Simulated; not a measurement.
# CH3Cl2In: two geometries relaxed

Are the two ends of the reaction (1,2-elimination) separate minima, and which lies lower? Each is relaxed from a guess. Meant to form: H4–Cl2; to break: In1–Cl2, H4–C3. The start is a guess near the saddle point, from which both ends are pulled out.

Program: an electronic-structure code. Level of theory: RKS PBE-D4/def2-SVP. These are calculated values, not measurements.

### Step 1. The starting structure

Bond lengths: In1–Cl2 2.850 Å, In1–C3 2.261 Å, In1–Cl5 2.339 Å, C3–H6 1.085 Å, C3–H7 1.085 Å. Angles: Cl2–In1–C3 71.7°, Cl2–In1–Cl5 117.6°, C3–In1–Cl5 170.6°, In1–C3–H6 110.7°, In1–C3–H7 111.4°, H6–C3–H7 112.8°.

Structure file:

```xyz
7

In   -0.7172    0.8620   -0.5235
Cl   -1.5718   -1.4621    0.8873
C     1.1165   -0.2557    0.1835
H     0.1412   -1.1071    0.6854
Cl   -2.3679    2.2286   -1.4597
H     1.7052   -0.6005   -0.6597
H     1.6940    0.3349    0.8867
```

### Step 2. Pulling towards end A

Springs on the bonds that form and break draw the guess towards this end; the thresholds are loose.

The input, input.yaml:

```yaml
crystal:
  periodic: [false, false, false]
  atoms:
    - { symbol: In, position_ang: [-0.7172, 0.862, -0.5235] }
    - { symbol: Cl, position_ang: [-1.5718, -1.4621, 0.8873] }
    - { symbol: C, position_ang: [1.1165, -0.2557, 0.1835] }
    - { symbol: H, position_ang: [0.1412, -1.1071, 0.6854] }
    - { symbol: Cl, position_ang: [-2.3679, 2.2286, -1.4597] }
    - { symbol: H, position_ang: [1.7052, -0.6005, -0.6597] }
    - { symbol: H, position_ang: [1.694, 0.3349, 0.8867] }
basis:
  gaussian: { orbitals: def2-SVP }
hamiltonian:
  xc: pbe
  dispersion: d4
relax:
  f_tol: 0.15
  max_steps: 25
  restrain:
    - { distance: [3, 1], at: 2.63, k: 30.0 }
    - { distance: [0, 1], at: 2.44, k: 30.0 }
    - { distance: [3, 2], at: 1.07, k: 30.0 }
```

Run with:

```console
> dft run input.yaml --threads 2 --pin off --max-ram 3072MiB --backend cpu --events-out ev --progress --plain --runs-dir out
```

The log of the run (excerpt; [...] marks lines left out):

```text
Warning: RAYON_NUM_THREADS=2 ignored (pool sized by the plan → 2); use --threads N
[...]
Functional definition: PBE
[...]
1038 factors; their error is unknown
[...]
mean field -31285.20805130 eV, -1149.7101900095 hartree, gradient 3.9e-5 eV, S^2 0.000000; 0 other end points of the search recorded, 0 dependent functions left out
[...]
reference -31285.20809345 eV, -1149.7101915587 hartree; 32, 32 occupied and 59, 59 virtual orbitals, 1038 factors
relax step   1: F+E_penalty+E_count = -31285.37691369 eV  Δ(F+E_penalty+E_count) = +0.000e0 eV  max|allowed force component| = 2.850e0 eV/Å  E_restraint = 15.36971616 eV  max|allowed force component, restraints' pulls added| = 3.451e1 eV/Å  Δτ_max = 0.0000 Å  (28 SCF iters, accepted)
[...]
relax step   6: F+E_penalty+E_count = -31287.17248445 eV  Δ(F+E_penalty+E_count) = -1.888e-2 eV  max|allowed force component| = 5.895e-1 eV/Å  E_restraint = 0.01148014 eV  max|allowed force component, restraints' pulls added| = 1.904e-1 eV/Å  Δτ_max = 0.0772 Å  (28 SCF iters, accepted)
[...]
relax step   7: F+E_penalty+E_count = -31287.17830965 eV  Δ(F+E_penalty+E_count) = -5.825e-3 eV  max|allowed force component| = 4.606e-1 eV/Å  E_restraint = 0.01505499 eV  max|allowed force component, restraints' pulls added| = 1.282e-1 eV/Å  Δτ_max = 0.0775 Å  (27 SCF iters, accepted)
  distance H 3 - Cl 1 = 2.6476 Å
  distance In 0 - Cl 1 = 2.4267 Å
  distance H 3 - C 2 = 1.0927 Å
1038 factors; their error is unknown
[...]
mean field -31287.01925627 eV, -1149.7767505647 hartree, gradient 1.9e-5 eV, S^2 0.000000; 1 other end points of the search recorded, 0 dependent functions left out
[...]
reference -31287.01929995 eV, -1149.7767521700 hartree; 32, 32 occupied and 59, 59 virtual orbitals, 1038 factors
Total energy: -31287.17835333 eV, -1149.7825972738 hartree
Atom 0 at    -0.876076     0.515055    -0.371474 Å, force    -0.099794    -0.260609     0.271955 eV/Å
Atom 1 at    -1.994800    -1.299139     0.788700 Å, force    -0.375359     0.256262    -0.194397 eV/Å
Atom 2 at     1.069960    -0.232289     0.164844 Å, force     0.327565     0.405111    -0.314579 eV/Å
Atom 3 at     0.642683    -1.087993     0.693240 Å, force     0.254620    -0.460613     0.290301 eV/Å
Atom 4 at    -2.154731     2.195965    -1.397690 Å, force    -0.013236    -0.022876    -0.011433 eV/Å
Atom 5 at     1.673969    -0.529997    -0.711595 Å, force    -0.028212     0.023842    -0.004244 eV/Å
Atom 6 at     1.638995     0.438498     0.833975 Å, force    -0.065584     0.058883    -0.037603 eV/Å
Dipole moment:     0.666106     0.147990    -0.110356 e Å
```

It took 7.4 s on 2 threads of Intel Xeon 6975P-C (Granite Rapids), shared host; peak memory 0.16 GiB.

Relaxation path:

| step | energy from step 1 (eV) | largest force component (eV/Å) |
| --- | --- | --- |
| 1 | 0.0000 | 2.8497 |
| 2 | -0.9162 | 1.8207 |
| 3 | -1.4037 | 1.6537 |
| 4 | -1.7767 | 0.6472 |
| 5x | -1.7290 | 0.9169 |
| 6 | -1.7956 | 0.5895 |
| 7 | -1.8014 | 0.4606 |

Step 1 is the start. 1 step was tried and not accepted (marked x). Energies and forces in the table leave out the springs, which the log lists apart; the run stops on the force with the springs' pull added.

After: Bond lengths: In1–Cl2 2.427 Å, In1–C3 2.152 Å, C3–H4 1.093 Å, In1–Cl5 2.348 Å, C3–H6 1.105 Å, C3–H7 1.105 Å. Angles: Cl2–In1–C3 92.2°, Cl2–In1–Cl5 119.5°, C3–In1–Cl5 148.2°, In1–C3–H4 92.2°, In1–C3–H6 113.0°, In1–C3–H7 113.9°, H4–C3–H6 112.7°, H4–C3–H7 112.6°, H6–C3–H7 111.2°.

Pairs that crossed the distance rule for bonds on the way: came closer C3–H4.

### Step 3. Relaxing end A

It starts where the restrained run ended.

The input, input.yaml:

```yaml
crystal:
  periodic: [false, false, false]
  atoms:
    - { symbol: In, position_ang: [-0.876076, 0.515055, -0.371474] }
    - { symbol: Cl, position_ang: [-1.9948, -1.299139, 0.7887] }
    - { symbol: C, position_ang: [1.06996, -0.232289, 0.164844] }
    - { symbol: H, position_ang: [0.642683, -1.087993, 0.69324] }
    - { symbol: Cl, position_ang: [-2.154731, 2.195965, -1.39769] }
    - { symbol: H, position_ang: [1.673969, -0.529997, -0.711595] }
    - { symbol: H, position_ang: [1.638995, 0.438498, 0.833975] }
basis:
  gaussian: { orbitals: def2-SVP }
hamiltonian:
  xc: pbe
  dispersion: d4
relax:
  f_tol: 0.03
  max_steps: 50
```

Run with:

```console
> dft run input.yaml --threads 2 --pin off --max-ram 3072MiB --backend cpu --events-out ev --progress --plain --runs-dir out
```

The log of the run (excerpt; [...] marks lines left out):

```text
Warning: RAYON_NUM_THREADS=2 ignored (pool sized by the plan → 2); use --threads N
[...]
[... 1 set-up line as earlier in the session ...]
[...]
1038 factors; their error is unknown
[...]
mean field -31287.01928699 eV, -1149.7767516935 hartree, gradient 6.8e-5 eV, S^2 0.000000; 0 other end points of the search recorded, 0 dependent functions left out
[...]
reference -31287.01933063 eV, -1149.7767532973 hartree; 32, 32 occupied and 59, 59 virtual orbitals, 1038 factors
relax step   1: F+E_penalty+E_count = -31287.17834038 eV  Δ(F+E_penalty+E_count) = +0.000e0 eV  max|allowed force component| = 4.606e-1 eV/Å  Δτ_max = 0.0000 Å  (25 SCF iters, accepted)
[...]
relax step   6: F+E_penalty+E_count = -31287.50939641 eV  Δ(F+E_penalty+E_count) = -5.378e-3 eV  max|allowed force component| = 1.096e-1 eV/Å  Δτ_max = 0.0800 Å  (26 SCF iters, accepted)
[...]
mean field -31287.35639449 eV, -1149.7891401656 hartree, gradient 1.3e-5 eV, S^2 0.000000; 1 other end points of the search recorded, 0 dependent functions left out
[...]
reference -31287.35644055 eV, -1149.7891418584 hartree; 32, 32 occupied and 59, 59 virtual orbitals, 1038 factors
Total energy: -31287.51132967 eV, -1149.7948339285 hartree
Atom 0 at    -0.974796     0.186836    -0.133722 Å, force    -0.002601     0.007762    -0.005091 eV/Å
Atom 1 at    -2.729597    -1.173687     0.689097 Å, force     0.002358    -0.001821     0.001192 eV/Å
Atom 2 at     1.122625    -0.221481     0.157781 Å, force     0.014219    -0.009772     0.006472 eV/Å
Atom 3 at     1.226504    -1.154181     0.740854 Å, force     0.004951     0.000210    -0.000027 eV/Å
Atom 4 at    -1.815328     2.056418    -1.319373 Å, force     0.000005     0.002136    -0.001333 eV/Å
Atom 5 at     1.599038    -0.325235    -0.835028 Å, force    -0.009599    -0.001063    -0.003590 eV/Å
Atom 6 at     1.571554     0.631429     0.700391 Å, force    -0.009334     0.002549     0.002377 eV/Å
Dipole moment:     0.744543    -0.142935     0.102213 e Å
```

Run time: 6.3 s. Hardware: 2 threads of Intel Xeon 6975P-C (Granite Rapids), shared host; peak memory 0.16 GiB.

Relaxation path:

| step | energy from step 1 (eV) | largest force component (eV/Å) |
| --- | --- | --- |
| 1 | 0.0000 | 0.4606 |
| 2 | -0.1485 | 0.3655 |
| 3 | -0.2427 | 0.3937 |
| 4 | -0.3026 | 0.4626 |
| 5 | -0.3257 | 0.2921 |
| 6 | -0.3311 | 0.1096 |
| 7 | -0.3329 | 0.0142 |

Step 1 is the start.

After: Bond lengths: In1–Cl2 2.368 Å, In1–C3 2.157 Å, C3–H4 1.105 Å, In1–Cl5 2.368 Å, C3–H6 1.106 Å, C3–H7 1.106 Å. Angles: Cl2–In1–C3 124.4°, Cl2–In1–Cl5 111.4°, C3–In1–Cl5 124.2°, In1–C3–H4 108.8°, In1–C3–H6 108.4°, In1–C3–H7 108.4°, H4–C3–H6 110.7°, H4–C3–H7 110.7°, H6–C3–H7 109.7°.

[end of part 1 of 2]
